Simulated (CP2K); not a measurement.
# C2H2BClO (SMILES ClBC1=CO1): PM3

What is the vertical electron affinity of C2H2BClO at PM3? 

Program for the calculation: CP2K 2026.2.

1 further run of the same task is left out (it didn't finish).

## 1. The system as given

The species is C2H2BClO (7 atoms), meant as a singlet with charge 0. As SMILES, `ClBC1=CO1`. The shape is that of a GFN2-xTB optimisation. This is one conformer, not always the lowest.

Bond lengths: Cl1–B2 1.703 Å, B2–C3 1.481 Å, C3–C4 1.306 Å, C4–O5 1.317 Å, B2–H6 1.172 Å, C4–H7 1.067 Å. Angles: Cl1–B2–C3 121.4°, B2–C3–C4 173.1°, C3–C4–O5 76.4°, Cl1–B2–H6 120.7°, C3–B2–H6 117.9°, C3–C4–H7 151.8°, O5–C4–H7 131.8°. A long bond or contact: C3–O5 1.622 Å.

## 2. The energy at PM3

run.inp reads:

```
&global
    project run
    run_type ENERGY
    print_level MEDIUM
&end global

&force_eval
    method QS
    &dft
        charge 0
        multiplicity 1
        &qs
            method PM3
            eps_default 1.0E-10
            &se
                &coulomb
                    cutoff [angstrom] 50
                    rc_range [angstrom] 0
                &end coulomb
                &exchange
                    cutoff [angstrom] 50
                    rc_range [angstrom] 0
                &end exchange
            &end se
        &end qs
        &poisson
            periodic NONE
            poisson_solver ANALYTIC
        &end poisson
        &scf
            scf_guess ATOMIC
            eps_scf 1.0E-07
            max_scf 100
            added_mos 4
            &diagonalization
                algorithm STANDARD
            &end diagonalization
            &mixing
                method DIRECT_P_MIXING
                alpha 0.4
            &end mixing
        &end scf
        &print
            &moments
                periodic F
                reference COM
                max_moment 1
            &end moments
            &mo ON
                energies T
                occupation_numbers T
                ndigits 6
                &each
                    qs_scf 0
                &end each
                add_last NUMERIC
            &end mo
            &hirshfeld OFF
            &end hirshfeld
        &end print
    &end dft
    # atoms, cell and kinds
    &subsys
        # box in angstrom
        &cell
            abc [angstrom] 11.9 9.8 11.6
            periodic NONE
        &end cell
        &coord
            Cl    -2.079990     0.578100     1.405160
            B     -0.615490    -0.244280     1.121860
            C      0.152910    -0.042160    -0.127410
            C      0.942820     0.047520    -1.163490
            O     -0.054030     0.854530    -1.463460
            H     -0.178030    -0.981660     1.920980
            H      1.831810    -0.212040    -1.693640
        &end coord
        &topology
            &center_coordinates
            &end center_coordinates
        &end topology
    &end subsys
&end force_eval
```

Started as:

```console
$ OMP_NUM_THREADS=1 cp2k.psmp -i run.inp -o run.out
```

Standard output:

```text
CP2K| version string:                                       CP2K version 2026.2
[...]
 GLOBAL| Method name                                                        CP2K
[...]
 GLOBAL| Run type                                                         ENERGY
[...]
                             - Atoms:                                          7
[...]
                             - Spherical basis functions:                     22
[...]
 Number of electrons:                                                         26
[...]
     1 P_Mix/Diag. 0.40E+00    0.0     0.70488211       -28.7258287513 -2.87E+01
[...]
    23 DIIS/Diag.  0.79E-07    0.0     0.00000009       -34.3043429537 -4.97E-14
  *** SCF run converged in    23 steps ***
  Core-core repulsion energy [eV]:                           1554.49400561936386
  Core Hamiltonian energy [eV]:                             -1453.90164376859366
  Two-electron integral energy [eV]:                        -2068.12201181917499
  Electronic energy [eV]:                                   -2487.96264967818070
  Total energy [eV]:                                         -933.46864405881729
  Atomic reference energy [eV]:                               934.31751487394195
  Heat of formation [kcal/mol]:                                19.57542758624353
[...]
 SE_DIPOLE| Moment [Debye]         -3.13783579       1.85420146       0.32567983
 SE_DIPOLE| Derivative [a.u.]       0.00000000       0.00000000       0.00000000
 ENERGY| Total FORCE_EVAL ( QS ) energy [hartree]            -34.304342953653489
[...]
```

Wall time 0.42 s (1 thread of Arm Neoverse N1, shared host); peak memory 0.14 GiB.

## 3. The doublet anion

gas.inp reads:

```
&GLOBAL
  PROJECT gas
  RUN_TYPE ENERGY
  PRINT_LEVEL MEDIUM
&END

&FORCE_EVAL
  METHOD QUICKSTEP
  &DFT
    CHARGE -1
    MULTIPLICITY 2
    SPIN_POLARIZED T
    ! Quickstep
    &QS
      METHOD PM3
      EPS_DEFAULT 1.0E-10
      &SE
        &COULOMB
          CUTOFF [angstrom] 50
          RC_RANGE [angstrom] 0
        &END
        &EXCHANGE
          CUTOFF [angstrom] 50
          RC_RANGE [angstrom] 0
        &END
      &END
    &END
    ! no periodic images
    &POISSON
      PERIODIC NONE
      POISSON_SOLVER ANALYTIC
    &END
    ! self-consistent field
    &SCF
      SCF_GUESS ATOMIC
      EPS_SCF 1.0E-07
      MAX_SCF 150
      ADDED_MOS 2
      &DIAGONALIZATION
        ALGORITHM STANDARD
      &END
      &MIXING
        METHOD DIRECT_P_MIXING
        ALPHA 0.4
      &END
    &END
    &PRINT
      &MOMENTS
        PERIODIC F
        REFERENCE COM
        MAX_MOMENT 1
      &END
      &MO ON
        ENERGIES T
        OCCUPATION_NUMBERS T
        NDIGITS 6
        &EACH
          QS_SCF 0
        &END
        ADD_LAST NUMERIC
      &END
      &HIRSHFELD OFF
      &END
    &END
  &END
  ! atoms, cell and kinds
  &SUBSYS
    ! box in angstrom
    &CELL
      ABC [angstrom] 11.9 9.8 11.6
      PERIODIC NONE
    &END
    &COORD
      Cl    -2.079990     0.578100     1.405160
      B     -0.615490    -0.244280     1.121860
      C      0.152910    -0.042160    -0.127410
      C      0.942820     0.047520    -1.163490
      O     -0.054030     0.854530    -1.463460
      H     -0.178030    -0.981660     1.920980
      H      1.831810    -0.212040    -1.693640
    &END
    &TOPOLOGY
      &CENTER_COORDINATES
      &END
    &END
  &END
&END
```

Started as:

```console
$ OMP_NUM_THREADS=1 cp2k.psmp gas.inp > gas.out
```

Standard output:

```text
CP2K| version string:                                       CP2K version 2026.2
[...]
 GLOBAL| Method name                                                        CP2K
[...]
 GLOBAL| Run type                                                         ENERGY
[...]
                             - Atoms:                                          7
[...]
                             - Spherical basis functions:                     22
[...]
 Number of electrons:                                                         14
[...]
     1 P_Mix/Diag. 0.40E+00    0.0     0.34761447       -29.0089005127 -2.90E+01
[...]
    28 DIIS/Diag.  0.30E-07    0.0     0.00000003       -34.3609721240 -1.07E-13
  *** SCF run converged in    28 steps ***
  Core-core repulsion energy [eV]:                           1554.49400561936386
  Core Hamiltonian energy [eV]:                             -1484.05669760159321
  Two-electron integral energy [eV]:                        -2010.89382033724246
  Electronic energy [eV]:                                   -2489.50360777021433
  Total energy [eV]:                                         -935.00960215085070
  Atomic reference energy [eV]:                               934.31751487394195
  Heat of formation [kcal/mol]:                               -15.95991301750331
[...]
 SE_DIPOLE| Moment [Debye]         -1.12422797       0.02801175       1.18866539
 SE_DIPOLE| Derivative [a.u.]       0.00000000       0.00000000       0.00000000
 ENERGY| Total FORCE_EVAL ( QS ) energy [hartree]            -34.360972124009415
[...]
```

Run time: 0.46 s. Hardware: 1 thread of Arm Neoverse N1, shared host; peak memory 0.14 GiB.

## 4. Outcome

At PM3:

| quantity | value |
| --- | --- |
| singlet C2H2BClO: total energy | -34.30434 Eh |
| singlet C2H2BClO: dipole moment | 3.66 D |
| singlet C2H2BClO: HOMO energy | -9.75 eV |
| singlet C2H2BClO: LUMO energy | -0.95 eV |
| singlet C2H2BClO: HOMO–LUMO gap | 8.81 eV |
| singlet C2H2BClO: heat of formation | 19.6 kcal/mol |
| doublet anion: total energy | -34.36097 Eh |
| doublet anion: HOMO energy (highest over α and β) | -2.05 eV |
| doublet anion: LUMO energy (lowest over α and β) | 4.04 eV |
| doublet anion: heat of formation | -16.0 kcal/mol |
| vertical electron affinity (to the doublet anion) | 1.541 eV |

In words: At fixed nuclei the extra electron is bound by 1.54 eV (36 kcal/mol). A minimal valence basis can't be trusted even for the sign of an electron affinity.
